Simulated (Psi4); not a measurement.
# SVWN5/def2-SVP (core potential) run of C2H5InO (SMILES C[C](=O)[InH2])

What is the vertical ionisation energy of C2H5InO at SVWN5/def2-SVP (core potential)? 

Program for the calculation: Psi4 1.11.

5 further runs of the same task are left out: 4 that didn't finish, 1 set aside as unsound or not needed.

## Step 1: Starting point

C2H5InO: 9 atoms, total charge 0, spin state singlet. SMILES: `C[C](=O)[InH2]`. The shape is that of a PBE0-D4/def2-TZVP optimisation.

Bond lengths: C1–C2 1.499 Å, C2–O3 1.209 Å, C2–In4 2.211 Å, C1–H5 1.093 Å, C1–H6 1.095 Å, C1–H7 1.095 Å, In4–H8 1.725 Å, In4–H9 1.725 Å. Some angles: C1–C2–O3 122.1°, C1–C2–In4 127.4°, O3–C2–In4 110.5°, C2–C1–H5 111.2°, C2–C1–H6 109.2°, C2–C1–H7 109.1°, C2–In4–H8 118.8°, C2–In4–H9 118.8°, H5–C1–H6 110.2°, H5–C1–H7 110.2°.

## Step 2: Energy and forces at SVWN5/def2-SVP (core potential)

File input.inp:

```
memory 1.6 GB

molecule {
  0 1
  C      0.344400     1.188000    -0.839100
  C      0.607000    -0.087100    -0.096200
  O      1.705800    -0.590300    -0.051600
  In    -0.847800    -1.304800     1.038800
  H      1.255300     1.565500    -1.309800
  H     -0.427200     1.011100    -1.595100
  H     -0.058700     1.931600    -0.144300
  H     -1.599800    -2.644700     0.254600
  H     -0.978900    -1.069400     2.742600
  symmetry c1
  no_reorient
  no_com
}

set {
  basis                def2-SVP
  puream               true
  e_convergence        1e-09
  d_convergence        1e-08
  scf_type             pk
  dft_radial_points    99
  dft_spherical_points 590
}

E, wfn = gradient("scf", dft_functional={"name": "SVWN5", "x_functionals": {"LDA_X": {}}, "c_functionals": {"LDA_C_VWN": {}}}, return_wfn=True)
oeprop(wfn, "LOWDIN_CHARGES", "MAYER_INDICES", "QUADRUPOLE", title="SCF")
print_variables()
```

On the command line:

```
$ psi4 input.inp input.out -n 1
```

input.out, cut to the lines that bear on the results:

```text
[...]
    !!!  WARNING: ECP capability is in beta. Please check occupations closely.  !!!
[...]
  Running in c1 symmetry.
[...]
  Nuclear repulsion =  172.106924014638565
[...]
  Multiplicity = 1
[...]
  Nalpha       = 23
  Nbeta        = 23
[...]
    Number of basis functions: 93
[...]
   @RKS iter   1:  -342.43980693043000   -7.34779e-01   8.79289e-03 DIIS/ADIIS
[...]
   @RKS iter  13:  -342.81272549023680   -3.63798e-12   4.52438e-09 DIIS
[...]
    Orbital Energies [Eh]
    ---------------------
    Doubly Occupied:
       1A    -18.621801     2A     -9.874914     3A     -9.797580
       4A     -4.467794     5A     -2.918382     6A     -2.906772
       7A     -2.906651     8A     -0.955303     9A     -0.694278
      10A     -0.688025    11A     -0.686509    12A     -0.686330
      13A     -0.684920    14A     -0.669489    15A     -0.477064
      16A     -0.429643    17A     -0.409693    18A     -0.393676
      19A     -0.371453    20A     -0.339668    21A     -0.316036
      22A     -0.258053    23A     -0.188344
[...]
  @RKS Final Energy:  -342.81272549023680
   => Energetics <=
    Nuclear Repulsion Energy =            172.1069240146385653
    One-Electron Energy =                -885.5523546119175080
    Two-Electron Energy =                 406.8712023816631245
    DFT Exchange-Correlation Energy =     -36.2384972746210181
    Empirical Dispersion Energy =           0.0000000000000000
    VV10 Nonlocal Energy =                  0.0000000000000000
    Total Energy =                       -342.8127254902368009
[...]
  -Total Gradient:
     Atom            X                  Y                   Z
    ------   -----------------  -----------------  -----------------
       1       -0.001137482168     0.013845079812    -0.008440920839
       2        0.004265497013    -0.008465293039     0.004302938257
       3       -0.004772244051     0.005318247898    -0.002172634875
       4        0.000044690461    -0.004349885070     0.002752837660
       5       -0.010776548533    -0.003178039564     0.004730660156
       6        0.008669036957     0.001802127166     0.007568936930
       7        0.004899048394    -0.007657477018    -0.007325938968
       8       -0.000334759210     0.002007867506     0.000342831744
       9       -0.000858366919     0.000678466747    -0.001759123082
[...]
 Multipole Moments:
 ------------------------------------------------------------------------------------
     Multipole            Electronic (a.u.)      Nuclear  (a.u.)        Total (a.u.)
 ------------------------------------------------------------------------------------
 L = 1.  Multiply by 2.5417464519 to convert [e a0] to [Debye]
 Dipole X            :         -0.1067512           -0.4881163           -0.5948674
 Dipole Y            :         47.3723898          -46.7210218            0.6513680
 Dipole Z            :        -30.0044063           29.7408877           -0.2635186
 Magnitude           :                                                    0.9206463
 L = 2.  Multiply by 1.3450342976 to convert [e a0^2] to [Debye ang]
 Quadrupole XX       :       -200.2883341          166.3179941          -33.9703400
 Quadrupole XY       :        -86.1157609           85.7422141           -0.3735468
[...]
```

Wall time 17 s (1 thread of Intel Xeon Platinum 8488C (Sapphire Rapids), shared host); peak memory 0.64 GiB.

## Step 3: The doublet cation at the same level

File run.py:

```python
import psi4

psi4.set_memory(1600000000)
psi4.set_num_threads(1)
psi4.set_output_file('output.dat', False)

m = psi4.geometry("""
1 2
C
C 1 1.498913
O 2 1.209364 1 122.10097
In 2 2.21076 3 110.47363 1 179.98903
H 1 1.092613 2 111.1845 3 0.17732
H 1 1.094621 5 110.2411 2 -121.21182
H 1 1.094613 5 110.22779 6 -117.62426
H 4 1.725052 2 118.77061 3 -84.50078
H 4 1.724974 8 121.4585 2 -168.66274
symmetry c1
no_reorient
no_com
""")

psi4.set_options({
    'basis': 'def2-SVP',
    'reference': 'uks',
    'puream': True,
    'e_convergence': 1e-09,
    'd_convergence': 1e-08,
    'scf_type': 'pk',
    'dft_radial_points': 99,
    'dft_spherical_points': 590,
    'maxiter': 100,
})

energy_value, wavefunction = psi4.gradient("scf", dft_functional={"name": "SVWN5", "x_functionals": {"LDA_X": {}}, "c_functionals": {"LDA_C_VWN": {}}}, molecule=m, return_wfn=True)
psi4.oeprop(wavefunction, "QUADRUPOLE", "DIPOLE", "WIBERG_LOWDIN_INDICES", title="SCF")
print('gradient / Eh bohr^-1')
print(energy_value.np.round(6))
print(f'energy = {wavefunction.energy():.10f} Eh')
for k, v in sorted(psi4.core.scalar_variables().items()):
    print(f'{k:45s} {v:18.10f}')
```

On the command line:

```
$ python run.py
```

output.dat, cut to the lines that bear on the results:

```text
[...]
    !!!  WARNING: ECP capability is in beta. Please check occupations closely.  !!!
[...]
  Running in c1 symmetry.
[...]
  Nuclear repulsion =  172.106925685729550
[...]
  Multiplicity = 2
[...]
  Nalpha       = 23
  Nbeta        = 22
[...]
    Number of basis functions: 93
[...]
   @UKS iter   1:  -342.28106058070813   -5.90658e-01   7.00752e-03 ADIIS/DIIS
[...]
   @UKS iter  14:  -342.50870575226043   -2.42721e-11   6.75592e-09 DIIS
[...]
   @S^2 Observed:                7.514224544E-01
[...]
    Orbital Energies [Eh]
    ---------------------
    Alpha Occupied:
       1A    -18.915417     2A    -10.134390     3A    -10.019323
       4A     -4.693801     5A     -3.142365     6A     -3.137314
       7A     -3.130327     8A     -1.232122     9A     -0.924146
      10A     -0.915739    11A     -0.913187    12A     -0.912241
      13A     -0.907772    14A     -0.896199    15A     -0.721899
      16A     -0.676426    17A     -0.644795    18A     -0.642951
      19A     -0.580654    20A     -0.567644    21A     -0.550464
      22A     -0.460665    23A     -0.450054
    Alpha Virtual:
      24A     -0.322483    25A     -0.293961    26A     -0.237217
[...]
  @UKS Final Energy:  -342.50870575226043
   => Energetics <=
    Nuclear Repulsion Energy =            172.1069256857295500
    One-Electron Energy =                -874.9072090061910103
    Two-Electron Energy =                 396.2063191650371436
    DFT Exchange-Correlation Energy =     -35.9147415968361514
    Empirical Dispersion Energy =           0.0000000000000000
    VV10 Nonlocal Energy =                  0.0000000000000000
    Total Energy =                       -342.5087057522604255
[...]
  -Total Gradient:
     Atom            X                  Y                   Z
    ------   -----------------  -----------------  -----------------
       1        0.000060239002    -0.012837870123    -0.014403250205
       2        0.000006438374     0.067055678268     0.009273226541
       3       -0.000004843911    -0.038815003676     0.007894535616
       4        0.000015567765    -0.024838829803    -0.025856949160
       5        0.000031401873     0.012026935898    -0.000582267681
       6        0.009853050995    -0.007225297771     0.003955364656
       7       -0.009944619364    -0.007179207910     0.003944909266
       8        0.003563005938     0.005909566062     0.007890305490
       9       -0.003580241111     0.005905055213     0.007882891902
[...]
```

On the terminal:

```text
gradient / Eh bohr^-1
[[ 6.0000e-05 -1.2838e-02 -1.4403e-02]
 [ 6.0000e-06  6.7056e-02  9.2730e-03]
 [-5.0000e-06 -3.8815e-02  7.8950e-03]
 [ 1.6000e-05 -2.4839e-02 -2.5857e-02]
 [ 3.1000e-05  1.2027e-02 -5.8200e-04]
 [ 9.8530e-03 -7.2250e-03  3.9550e-03]
 [-9.9450e-03 -7.1790e-03  3.9450e-03]
 [ 3.5630e-03  5.9100e-03  7.8900e-03]
 [-3.5800e-03  5.9050e-03  7.8830e-03]]
energy = -342.5087057523 Eh
CURRENT ENERGY                                   -342.5087057523
CURRENT REFERENCE ENERGY                         -342.5087057523
DD SOLVATION ENERGY                                 0.0000000000
DFT FUNCTIONAL TOTAL ENERGY                      -342.5087057523
DFT TOTAL ENERGY                                 -342.5087057523
DFT VV10 ENERGY                                     0.0000000000
DFT XC ENERGY                                     -35.9147415968
GRID ELECTRONS ALPHA                               22.9999995665
GRID ELECTRONS BETA                                21.9999995121
GRID ELECTRONS TOTAL                               44.9999990786
NUCLEAR REPULSION ENERGY                          172.1069256857
ONE-ELECTRON ENERGY                              -874.9072090062
PCM POLARIZATION ENERGY                             0.0000000000
PE ENERGY                                           0.0000000000
SCF ITERATION ENERGY                             -342.5087057523
SCF ITERATIONS                                     14.0000000000
SCF TOTAL ENERGY                                 -342.5087057523
TWO-ELECTRON ENERGY                               396.2063191650
XC GRID RADIAL POINTS                              99.0000000000
XC GRID SPHERICAL POINTS                          590.0000000000
XC GRID TOTAL POINTS                           499518.0000000000
```

Run time: 25 s. Hardware: 1 thread of Intel Xeon Platinum 8488C (Sapphire Rapids), shared host; peak memory 0.64 GiB.

## Step 4: Results

Level: SVWN5/def2-SVP (core potential).

| quantity | value |
| --- | --- |
| singlet C2H5InO: total energy | -342.81273 Eh |
| singlet C2H5InO: dipole moment | 2.34 D |
| singlet C2H5InO: HOMO energy | -5.13 eV |
| singlet C2H5InO: LUMO energy | -2.63 eV |
| singlet C2H5InO: HOMO–LUMO gap | 2.49 eV |
| singlet C2H5InO: largest force on an atom | 0.836 eV/Å |
| doublet cation: total energy | -342.50871 Eh |
| doublet cation: HOMO energy (highest over α and β) | -12.25 eV |
| doublet cation: LUMO energy (lowest over α and β) | -11.47 eV |
| doublet cation: ⟨S²⟩ | 0.751 |
| doublet cation: largest force on an atom | 3.481 eV/Å |
| vertical ionisation energy (to the doublet cation) | 8.273 eV |

**Reading.** Removing an electron at fixed nuclei costs 8.27 eV (191 kcal/mol). The largest force (singlet C2H5InO) is 0.84 eV/Å: the shape isn't a stationary point for this species at this level. −ε(HOMO) before ionisation, 5.13 eV, is 3.15 eV below this ionisation energy.
